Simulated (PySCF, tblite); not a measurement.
# C₆H₁₂Ge: geometry, infrared bands and NMR shifts

Wanted: the infrared bands and NMR shifts of C₆H₁₂Ge (`C1C[CH]1[GeH2][CH]1CC1`), by calculation.

The runs use tblite 0.8.0 and PySCF 2.14.0, with density-fitted response routines of our own; the level of theory stands in each step. All values are computed, except where a source is named. Atoms are numbered from 0 throughout.

**1. The starting structure**

19 atoms, charge 0, multiplicity 1; geometry from: force field or distance geometry start.

Bonds of the start (Å): C0–C1 1.51, C1–C2 1.51, C2–Ge3 1.96, Ge3–C4 1.95, C4–C5 1.53, C5–C6 1.52, C2–C0 1.52, C6–C4 1.52, C0–H7 1.12, C0–H8 1.11, C1–H9 1.11, C1–H10 1.11, C2–H11 1.11, Ge3–H12 1.57, Ge3–H13 1.54, C4–H14 1.10, C5–H15 1.10, C5–H16 1.12, C6–H17 1.11, C6–H18 1.11.

**2. Optimising the geometry with GFN2-xTB**

Job settings and geometry (Å):

```
{"job": {"kind": "relax", "xc": "GFN2-xTB", "basis": "xTB"}, "charge": 0, "multiplicity": 1}
C      1.891200     0.392300    -1.134100
C      2.744400     0.583500     0.091700
C      1.675300    -0.488600     0.088500
Ge     0.074200    -0.022200     1.112700
C     -1.481600    -0.866900     0.295000
C     -2.056700    -0.080800    -0.882800
C     -2.773500    -0.085400     0.453000
H      1.147900     1.213000    -1.283600
H      2.406900    -0.109100    -1.976100
H      3.777700     0.185100    -0.006300
H      2.518100     1.498000     0.677700
H      2.016600    -1.535400    -0.015900
H      0.227000    -0.558300     2.578800
H     -0.104800     1.508800     1.150700
H     -1.589300    -1.959300     0.216100
H     -2.542400    -0.701600    -1.647100
H     -1.549500     0.886500    -1.111200
H     -2.701100     0.863200     1.015500
H     -3.690200    -0.713700     0.476000
```

Started as:

```bash
$ OMP_NUM_THREADS=1 python probes_run.py task.json out
```

One launch serves the whole session: the jobs run in the order shown.

The program printed:

```text
step      E/eV     max force
  0    -566.01534    1.335
  1    -566.21507    0.939
  2    -566.38892    0.612
  3    -566.42042    0.483
  4    -566.47312    0.414
  5    -566.48468    0.336
  6    -566.49510    0.156
  7    -566.49841    0.141
  8    -566.50156    0.084
  9    -566.50270    0.077
 10    -566.50371    0.082
 11    -566.50517    0.104
 12    -566.50766    0.144
 13    -566.51035    0.145
 14    -566.51214    0.121
 15    -566.51304    0.078
 16    -566.51368    0.073
 17    -566.51438    0.099
 18    -566.51499    0.078
 19    -566.51539    0.047
 20    -566.51571    0.050
 21    -566.51615    0.079
 22    -566.51678    0.117
 23    -566.51742    0.111
 24    -566.51784    0.059
 25    -566.51803    0.032
 26    -566.51817    0.039
 27    -566.51836    0.049
 28    -566.51859    0.049
 29    -566.51882    0.035
 30    -566.51902    0.030
 31    -566.51924    0.050
 32    -566.51946    0.056
 33    -566.51965    0.042
 34    -566.51978    0.026
 35    -566.51985    0.021
 36    -566.51990    0.021
 37    -566.51992    0.012
 38    -566.51993    0.007
```

Relaxation path: (not every step is listed)

```
step  energy from step 0 (eV)  largest force (eV/Å)
   0                   0.0000                1.3347
   1                  -0.1997                0.9387
   2                  -0.3736                0.6123
   3                  -0.4051                0.4835
   4                  -0.4578                0.4143
   5                  -0.4693                0.3364
   6                  -0.4798                0.1564
   7                  -0.4831                0.1409
   8                  -0.4862                0.0843
  10                  -0.4884                0.0819
  12                  -0.4923                0.1435
  14                  -0.4968                0.1207
  16                  -0.4983                0.0731
  18                  -0.4996                0.0782
  20                  -0.5004                0.0504
  22                  -0.5014                0.1171
  24                  -0.5025                0.0588
  26                  -0.5028                0.0386
  28                  -0.5032                0.0492
  30                  -0.5037                0.0302
  32                  -0.5041                0.0559
  33                  -0.5043                0.0421
  34                  -0.5044                0.0261
  35                  -0.5045                0.0210
  36                  -0.5046                0.0215
  37                  -0.5046                0.0122
  38                  -0.5046                0.0073
```

Distances of close pairs at the start and the end, largest changes first:

```
   bond  before (Å)  after (Å)  change (Å)
Ge3–H12       1.569      1.509      -0.060
  C0–H7       1.117      1.081      -0.036
Ge3–H13       1.542      1.507      -0.035
 C5–H16       1.116      1.081      -0.035
  C1–H9       1.112      1.080      -0.032
 C6–H18       1.112      1.080      -0.031
 C1–H10       1.109      1.081      -0.028
  C0–H8       1.107      1.080      -0.027
```

The next job starts from the end point, and lists it.

**3. Harmonic vibrations with GFN2-xTB**

Job settings and geometry (Å):

```
{"job": {"kind": "ir", "xc": "GFN2-xTB", "basis": "xTB"}, "charge": 0, "multiplicity": 1}
C      1.951706     0.395391    -1.136463
C      2.811770     0.580600     0.066542
C      1.696121    -0.423142     0.096383
Ge     0.082208    -0.072997     1.150409
C     -1.523163    -0.810511     0.303663
C     -2.119348    -0.093589    -0.873507
C     -2.839004    -0.099783     0.431550
H      1.253017     1.183510    -1.380921
H      2.372242    -0.092960    -2.003212
H      3.828692     0.217934     0.035306
H      2.694019     1.490810     0.637807
H      1.997996    -1.462486     0.038084
H      0.236659    -0.613528     2.550459
H     -0.089120     1.419540     1.272352
H     -1.575377    -1.892494     0.268355
H     -2.519553    -0.679213    -1.687995
H     -1.663485     0.833926    -1.191232
H     -2.867881     0.820698     0.997558
H     -3.737302    -0.692455     0.523549
```

The program printed:

```text
mode    cm-1     km/mol
  1      21.9      0.03
  2      35.7      0.06
  3      81.6      0.12
  4     200.4      0.68
  5     205.7      0.36
  6     232.4      0.61
  7     290.8      8.69
  8     412.9     58.09
  9     526.4     29.91
 10     545.6     42.45
 11     644.9     39.43
 12     684.8    274.41
 13     808.7      0.86
 14     809.4      9.80
 15     821.2    169.48
 16     833.6     19.71
 17     840.4     14.27
 18     958.5      0.32
 19     963.1      2.96
 20     988.5     24.03
 21     989.8      9.92
 22    1014.6     33.27
 23    1015.8      7.95
 24    1062.1      0.04
 25    1066.6      2.52
 26    1070.5      0.49
 27    1071.7      0.47
 28    1106.4      0.42
 29    1107.9      0.22
 30    1154.6      0.00
 31    1157.2      0.11
 32    1226.7      1.14
 33    1229.8      6.29
 34    1324.2      5.73
 35    1327.1      4.78
 36    1440.3      0.01
 37    1441.7      0.10
 38    1482.8      1.01
 39    1485.7      0.02
 40    1921.5    313.86
 41    1989.5    531.29
 42    3016.5      4.86
 43    3017.7     66.81
 44    3058.5      8.23
 45    3061.9     22.67
 46    3066.3     33.31
 47    3067.1     17.70
 48    3077.0     13.64
 49    3077.5     36.83
 50    3089.9     75.66
 51    3091.1     87.75
```

Which atoms move in the most intense modes:

```
cm⁻¹  km/mol                                 atoms
 413    58.1          H12 32 %, H13 26 %, Ge3 17 %
 685   274.4                    H13 60 %, H12 30 %
 821   169.5                    H13 41 %, H12 35 %
1922   313.9                    H12 58 %, H13 41 %
1990   531.3                    H13 57 %, H12 41 %
3018    66.8                    H14 69 %, H11 23 %
3090    75.7  H9 21 %, H8 20 %, H15 17 %, H18 17 %
3091    87.8  H15 21 %, H18 19 %, H8 17 %, H9 17 %
```

**4. Nuclear shieldings: PBE0/pcSseg-1**

The job, as its differences from that of step 3:

```diff
@@ -1,2 +1,2 @@
-{"job": {"kind": "ir", "xc": "GFN2-xTB", "basis": "xTB"}, "charge": 0, "multiplicity": 1}
+{"job": {"kind": "nmr", "xc": "PBE0", "basis": "pcSseg-1"}, "charge": 0, "multiplicity": 1}
 C      1.951706     0.395391    -1.136463
```

Method: GIAO PBE0/pcSseg-1 NMR shielding, non-relativistic, gas phase.

The program printed:

```text
coarse grid: 68160 points
cycle   1  E = -2311.9137581108  dE =  2.413e-01  |g| = 9.220e-01  |ddm| = 3.911e+00
cycle   2  E = -2311.8768637105  dE =  3.689e-02  |g| = 9.714e-01  |ddm| = 1.056e+00
cycle   3  E = -2311.9953849460  dE = -1.185e-01  |g| = 9.247e-02  |ddm| = 6.799e-01
cycle   4  E = -2311.9970426778  dE = -1.658e-03  |g| = 2.552e-02  |ddm| = 1.002e-01
cycle   5  E = -2311.9971792553  dE = -1.366e-04  |g| = 6.371e-03  |ddm| = 2.607e-02
cycle   6  E = -2311.9971881195  dE = -8.864e-06  |g| = 1.399e-03  |ddm| = 7.559e-03
final grid: 144752 points
cycle   7  E = -2311.9971669263  dE =  2.053e-07  |g| = 1.761e-03  |ddm| = 3.783e-03
cycle   8  E = -2311.9971663326  dE =  5.937e-07  |g| = 2.392e-03  |ddm| = 3.940e-03
cycle   9  E = -2311.9971677178  dE = -1.385e-06  |g| = 1.177e-04  |ddm| = 2.121e-03
cycle  10  E = -2311.9971677206  dE = -2.802e-09  |g| = 2.332e-05  |ddm| = 1.397e-04
cycle  11  E = -2311.9971677207  dE = -1.310e-10  |g| = 2.754e-06  |ddm| = 2.316e-05
converged SCF energy = -2311.9971677207

GIAO shielding tensors (ppm)
atom      isotropic    diamagn.    paramagn.     s11        s22        s33       span
  0 C      183.408     249.711     -66.304    152.803    178.162    219.259     66.455
  1 C      183.716     256.370     -72.654    154.375    177.142    219.630     65.255
  2 C      188.905     251.602     -62.696    157.375    182.133    227.207     69.832
  3 Ge    1397.047    2754.637   -1357.590   1265.502   1388.059   1537.579    272.077
  4 C      188.909     251.592     -62.683    157.386    182.145    227.196     69.810
  5 C      183.404     249.700     -66.296    152.788    178.170    219.255     66.466
  6 C      183.730     256.381     -72.651    154.385    177.156    219.649     65.264
  7 H       31.425      32.047      -0.622     24.904     29.834     39.535     14.631
  8 H       30.988      30.476       0.513     25.186     26.144     41.634     16.448
  9 H       31.061      30.308       0.753     24.788     26.333     42.063     17.275
 10 H       31.569      31.971      -0.402     24.537     29.829     40.342     15.805
 11 H       31.697      32.431      -0.734     24.062     28.323     42.707     18.645
 12 H       27.161      29.538      -2.377     19.727     22.691     39.064     19.337
 13 H       29.161      30.804      -1.642     22.158     25.849     39.477     17.320
 14 H       31.697      32.428      -0.732     24.064     28.323     42.703     18.640
 15 H       30.988      30.471       0.517     25.189     26.143     41.632     16.443
 16 H       31.427      32.045      -0.617     24.904     29.838     39.539     14.636
 17 H       31.574      31.977      -0.403     24.538     29.836     40.349     15.811
 18 H       31.061      30.310       0.751     24.792     26.331     42.060     17.268
```

Wall time 2.2 min (1 thread of Intel Xeon at 2.50GHz, shared host); peak memory 1 GiB.

The references, computed at this level on geometries of the same kind, shield at (ppm): 1H TMS 31.72, 13C TMS 186.9, 73Ge GeMe4 1331. Their shielding less the atom's gives the shift. The references are single molecules in the gas phase. Atoms listed in one row are averaged.

```
            atoms                               environment  σ (ppm)  δ (ppm)
   C0, C1, C5, C6                three-membered-ring carbon    183.6      3.4
           C2, C4                three-membered-ring carbon    188.9     -2.0
         H12, H13     hydrogen on a germanium bonded to 2 C    28.16     3.56
 H8, H9, H15, H18  hydrogen on a three-membered-ring carbon    31.02     0.69
H7, H10, H16, H17  hydrogen on a three-membered-ring carbon    31.50     0.22
         H11, H14  hydrogen on a three-membered-ring carbon    31.70     0.02
              Ge3              germanium bonded to 2 C, 2 H     1397      -66
```

The run also stored atomic charges by several schemes (e):

```
         atoms  Mulliken    IAO  Hirshfeld  ESP fit
C0, C1, C5, C6     -0.19  -0.28      -0.09    -0.32
        C2, C4     -0.55  -0.38      -0.13    -0.14
           Ge3      0.62   0.64       0.34     0.07
```

Mayer bond orders: C0–C1 0.98, C1–C2 0.94, C2–Ge3 0.87, Ge3–C4 0.87, C4–C5 0.94, C5–C6 0.98, C2–C0 0.94, C6–C4 0.94.

Ring of atoms C0, C1, C2: NICS(0) -44.5, NICS(1) -8.6, NICS(1)zz -23.4 ppm (means of both faces).

In rings of three or four atoms NICS is ruled by the nearby σ bonds, so it says little on aromaticity.

Ring of atoms C4, C5, C6: NICS(0) -44.5, NICS(1) -8.6, NICS(1)zz -23.4 ppm (means of both faces).

In rings of three or four atoms NICS is ruled by the nearby σ bonds, so it says little on aromaticity.

The fields below are evaluated on a grid from the run's orbitals.

Frontier orbitals at PBE0/pcSseg-1, with the share of their density that lies nearest to each atom:

```
orbital  energy (eV)                                                     lies on
   HOMO        -7.69    C2, C4 about 16 % each; C1, C6 about 13 % each; Ge3 10 %
   LUMO         1.33  H7, H16 about 17 % each; H12, H13 about 10 % each; Ge3 9 %
```

ELF in a plane through or near 7 of the atoms.

Ten even steps from '0' (0.00) to '9' (1.00):
```
0000000000000000000000000000
0000000000000000000000000000
0000000000000110000000000000
0000000000027998200000000000
0000000000059999500000000000
0000000000028998200000000000
0000000000024324200000000000
0000232333341671433332320000
0004998678682552868768994000
0007999127477227748239997000
0004998566764224676658994000
0000122563662002651652210000
0000001684552002554861000000
0000003999420000249993000000
0000003898200000028993000000
0000000243000000003420000000
0000000000000000000000000000
0000000000000000000000000000
0000000000000000000000000000
0000000000000000000000000000
```
The map spans 12.8 Å across and 10.3 Å up, centred on the molecule. Atoms in the plane (x, y in Å): C0 (-2.1, -1.0), C1 (-2.9, 0.2), Ge3 (0.0, 1.2), C5 (2.1, -1.0), C6 (2.9, 0.2), H9 (-3.8, 0.3), H18 (3.8, 0.3).

log10 of the density (e/Å³) in the same plane.

Ten even steps from ' ' (-4.0) to '@' (1.4):
```
                                                        
                        ........                        
                    ....::::::::....                    
                  ..::--======----::..                  
                ..::--==++****++==--::..                
        ....::::::----==********==----::::::....        
      ..::::----======++**####**++======----::::..      
    ..::--==++++++++++**##@@@@##**++++++++++==--::..    
    ::--++**##############@@@@##############**++--::    
    ::==++####%%%%######********######%%%%####++==::    
    ::--++**##########****++++****##########**++--::    
    ..::--==++**##%%##**++====++**##%%##**++==--::..    
      ..::--++**##%%##**++====++**######**++--::..      
        ..::==**####**++==----==++**####++==::..        
        ..::==++++++++==--::::--==++++++++==::..        
          ..::--====--::::....::::--==----::..          
              ..::::....        ....::......            
                                                        
                                                        
                                                        
```
The map spans 12.8 Å across and 10.3 Å up, centred on the molecule. Atoms in the plane (x, y in Å): C0 (-2.1, -1.0), C1 (-2.9, 0.2), Ge3 (0.0, 1.2), C5 (2.1, -1.0), C6 (2.9, 0.2), H9 (-3.8, 0.3), H18 (3.8, 0.3).

On the surface of density 0.002 e/bohr³ the electrostatic potential runs from -0.50 V near C0 to 0.67 V near H14.

**5. Results**

| quantity | value |
| --- | --- |
| strongest single infrared mode (GFN2-xTB) | 1990 cm⁻¹, 531 km/mol |
| zero-point energy (GFN2-xTB) | 97.5 kcal/mol |
| 13C shifts against TMS (PBE0/pcSseg-1, means over atoms taken as alike) | 3.4, -2.0 ppm |
| 1H shifts against TMS (PBE0/pcSseg-1, means over atoms taken as alike) | 3.56, 0.69, 0.22, 0.02 ppm |
| 73Ge shifts against GeMe4 (PBE0/pcSseg-1) | -66 ppm |
| surface potential, least and greatest | -0.50 V and 0.67 V |

What this shows: Over 38 steps the energy fell by 0.505 eV; of the close pairs, Ge3–H12 changed most, 1.569 to 1.509 Å. No mode is imaginary among the 51: a minimum at this level. The strongest single mode, at 1990 cm⁻¹, moves mainly H13 and H12. Unscaled tight-binding wavenumbers are off by several per cent, some by more. Its intensities can rank the bands wrongly. At PBE0/pcSseg-1: Shielding is most anisotropic at Ge3 (span 272 ppm, paramagnetic term -1358 ppm). Spin-orbit coupling is left out, which matters for shieldings and couplings at and beside the heavy atoms.
